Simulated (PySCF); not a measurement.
# SiF3 (trifluorosilyl): levels of theory compared

Aim: a comparison of 5 runs (U-r2SCAN/aug-cc-pVDZ, U-revPBE/aug-cc-pVDZ, UM06-L/aug-cc-pVDZ, UPBE0/aug-cc-pVDZ, USCS-MP2/aug-cc-pVDZ) of SiF3 (trifluorosilyl). Input form: a Python script.

Program for the calculation: PySCF 2.14.0.

1 further run of the same task is left out (set aside as unsound or not needed). Runs told in other sessions of the task aren't counted.

## (1) Starting point

The species is SiF3 (4 atoms), meant as a doublet with charge 0. SMILES: `F[Si](F)F`. One bond was lengthened or shortened from a relaxed shape.

Bond lengths: F1–Si2 1.829 Å, Si2–F3 1.590 Å, Si2–F4 1.590 Å. Angles: F1–Si2–F3 104.5°, F1–Si2–F4 104.3°, F3–Si2–F4 104.5°.

## (2) The energy at U-r2SCAN/aug-cc-pVDZ (run 1)

geometry.xyz reads:

```xyz
4

F      0.954867    -0.621939     1.246561
Si    -0.325240     0.244050     0.268860
F     -0.962750    -0.889100    -0.646850
F      0.500100     1.154030    -0.741040
```

calc.py reads:

```python
from pyscf import gto, dft

molecule = gto.M(
    atom='geometry.xyz',
    basis='aug-cc-pvdz',
    max_memory=1860,
    verbose=3,
    spin=1,
    charge=0,
)

calc0 = dft.UKS(molecule)
calc0.xc = 'r2scan'
calc0.conv_tol = 1e-10
calc0.grids.level = 5
calc0.kernel()
if not calc0.converged:
    calc0 = calc0.newton().run(calc0.mo_coeff, calc0.mo_occ)

energy = calc0.e_tot
print('E = %.10f Eh' % energy)
```

Started as:

```
$ OMP_NUM_THREADS=1 python calc.py
```

Log:

```text
WARN: HOMO -0.223357976343644 >= LUMO -0.223357976343642

converged SCF energy = -589.019079084014  <S^2> = 0.75235418  2S+1 = 2.0023528
E = -589.0190790840 Eh
```

Wall time 66 s (1 thread of Arm Neoverse V1, shared host); peak memory 0.54 GiB.

## (3) The energy at U-revPBE/aug-cc-pVDZ (run 2)

geometry.xyz is that of step 2.

calc.py reads:

```python
from pyscf import gto, dft

system = gto.M(
    atom='geometry.xyz',
    max_memory=1860,
    verbose=3,
    basis='aug-cc-pvdz',
    spin=1,
    charge=0,
)

ks = dft.UKS(system, xc='revpbe')
ks.conv_tol = 1e-10
ks.grids.level = 5
ks.kernel()
if not ks.converged:
    ks = ks.newton().run(ks.mo_coeff, ks.mo_occ)

e_tot = ks.e_tot
print('E(%s) = %.9f' % ('REVPBE', e_tot))
```

Started as:

```
$ OMP_NUM_THREADS=1 python calc.py
```

Log:

```text
WARN: HOMO -0.216361229190274 >= LUMO -0.216361229190273

converged SCF energy = -589.000990839996  <S^2> = 0.75165106  2S+1 = 2.0016504
E(REVPBE) = -589.000990840
```

Wall time 27 s (1 thread of Arm Neoverse V1, shared host); peak memory 0.49 GiB.

## (4) A single-point energy at UM06-L/aug-cc-pVDZ (run 3)

job.py reads:

```python
from pyscf import gto, dft

mol = gto.M(
    atom='''
F      1.804437    -1.175294     2.355659
Si    -0.614615     0.461188     0.508072
F     -1.819334    -1.680155    -1.222369
F      0.945052     2.180801    -1.400363
''',
    unit='bohr',
    spin=1,
    verbose=3,
    basis='aug-cc-pvdz',
    max_memory=1860,
)

calc0 = dft.UKS(mol, xc='m06-l')
calc0.conv_tol = 1e-10
calc0.grids.level = 5
calc0.kernel()
if not calc0.converged:
    calc0 = calc0.newton().run(calc0.mo_coeff, calc0.mo_occ)

energy = calc0.e_tot
print('E = %.10f Eh' % energy)
```

Started as:

```
$ OMP_NUM_THREADS=1 python job.py
```

Log:

```text
WARN: HOMO -0.227038913565049 >= LUMO -0.227038913565052

converged SCF energy = -589.117296222724  <S^2> = 0.75219342  2S+1 = 2.0021922
E = -589.1172962227 Eh
```

It took 66 s on 1 thread of Arm Neoverse V1, shared host; peak memory 0.54 GiB.

Run 4 isn't shown in full; the table further down has it.

## (5) A single-point energy at USCS-MP2/aug-cc-pVDZ (run 5)

run.py reads:

```python
from pyscf import gto, scf, mp

molecule = gto.M(
    atom='''
F      0.954867    -0.621939     1.246561
Si    -0.325240     0.244050     0.268860
F     -0.962750    -0.889100    -0.646850
F      0.500100     1.154030    -0.741040
''',
    charge=0,
    verbose=4,
    max_memory=1860,
    spin=1,
    basis='aug-cc-pvdz',
)

mf = scf.UHF(molecule)
mf.conv_tol = 1e-10
mf.kernel()
if not mf.converged:
    mf = mf.newton().run(mf.mo_coeff, mf.mo_occ)

pt = mp.MP2(mf, frozen=8).run()
e_final = mf.e_tot + 1.2 * pt.e_corr_os + pt.e_corr_ss / 3
print('E(%s) = %.9f' % ('SCS-MP2', e_final))
```

Started as:

```
$ OMP_NUM_THREADS=1 python run.py
```

Log:

```text
PySCF version 2.14.0

[INPUT] num. atoms = 4
[INPUT] num. electrons = 41
[INPUT] charge = 0
[INPUT] spin (= nelec alpha-beta = 2S) = 1
[INPUT] symmetry False subgroup None
[INPUT] Mole.unit = angstrom
[INPUT] Symbol           X                Y                Z      unit          X                Y                Z       unit  Magmom
[INPUT]  1 F      0.954867000000  -0.621939000000   1.246561000000 AA    1.804437115385  -1.175294376186   2.355658887564 Bohr   0.0
[INPUT]  2 Si    -0.325240000000   0.244050000000   0.268860000000 AA   -0.614614524754   0.461187660700   0.508071765851 Bohr   0.0
[INPUT]  3 F     -0.962750000000  -0.889100000000  -0.646850000000 AA   -1.819333826425  -1.680155497351  -1.222369343675 Bohr   0.0
[INPUT]  4 F      0.500100000000   1.154030000000  -0.741040000000 AA    0.945052034895   2.180800639532  -1.400362647348 Bohr   0.0

nuclear repulsion = 169.038608008881
number of shells = 32
number of NR pGTOs = 155
number of NR cGTOs = 96
basis = aug-cc-pvdz
ecp = {}

[... 69 lines left out ...]
converged SCF energy = -587.404245502508  <S^2> = 0.7536611  2S+1 = 2.0036578
[... 1 line left out ...]
******** <class 'pyscf.mp.ump2.UMP2'> ********
nocc = (np.int64(13), np.int64(12)), nmo = (88, 88)
frozen orbitals 8
E(UMP2) = -588.102290911586  E_corr = -0.698045409077443
E(SCS-UMP2) = -588.073399386451  E_corr = -0.669153883942103
E_corr(same-spin) = -0.194423777250956
E_corr(oppo-spin) = -0.503621631826487
E(SCS-MP2) = -588.073399386
```

Wall time 4.2 s (1 thread of Arm Neoverse V1, shared host); peak memory 0.25 GiB.

## (6) Overview of the runs

| run | level | integration grid | frozen core orbitals | energy (Eh) | dipole moment (D) of the reference | HOMO energy (eV) | LUMO energy (eV) | wall time |
| --- | --- | --- | --- | --- | --- | --- | --- | --- |
| 1 | U-r2SCAN/aug-cc-pVDZ | 5 | – | -589.019079 | 2.33 | -7.89 | -5.02 | 66 s |
| 2 | U-revPBE/aug-cc-pVDZ | 5 | – | -589.000991 | 2.21 | -7.43 | -5.39 | 27 s |
| 3 | UM06-L/aug-cc-pVDZ | 5 | – | -589.117296 | 2.39 | -7.71 | -5.55 | 66 s |
| 4 | UPBE0/aug-cc-pVDZ | 5 | – | -588.757033 | 2.43 | -8.92 | -4.64 | 26 s |
| 5 | USCS-MP2/aug-cc-pVDZ | – | 8 | -588.073399 | 2.93 | -12.76 | -0.83 | 4.2 s |

## (7) What came out

| quantity | value |
| --- | --- |
| run 5: total energy | -588.07340 Eh |
| run 5: dipole moment (Hartree–Fock density) | 2.93 D |
| run 5: HOMO energy (Hartree–Fock orbitals) (highest over α and β) | -12.76 eV |
| run 5: LUMO energy (Hartree–Fock orbitals) (lowest over α and β) | -0.83 eV |
| run 5: correlation energy (8 core orbitals frozen) | -669.2 mEh |
| run 5: ⟨S²⟩ of the reference determinant | 0.754 |

**Reading.** Over runs 1, 2, 3, 4 the dipole moment (its size) runs from 2.21 D (U-revPBE/aug-cc-pVDZ) to 2.43 D (UPBE0/aug-cc-pVDZ). Totals of different functionals can't be ranked against each other. All runs together took 3.2 min, the longest 66 s.
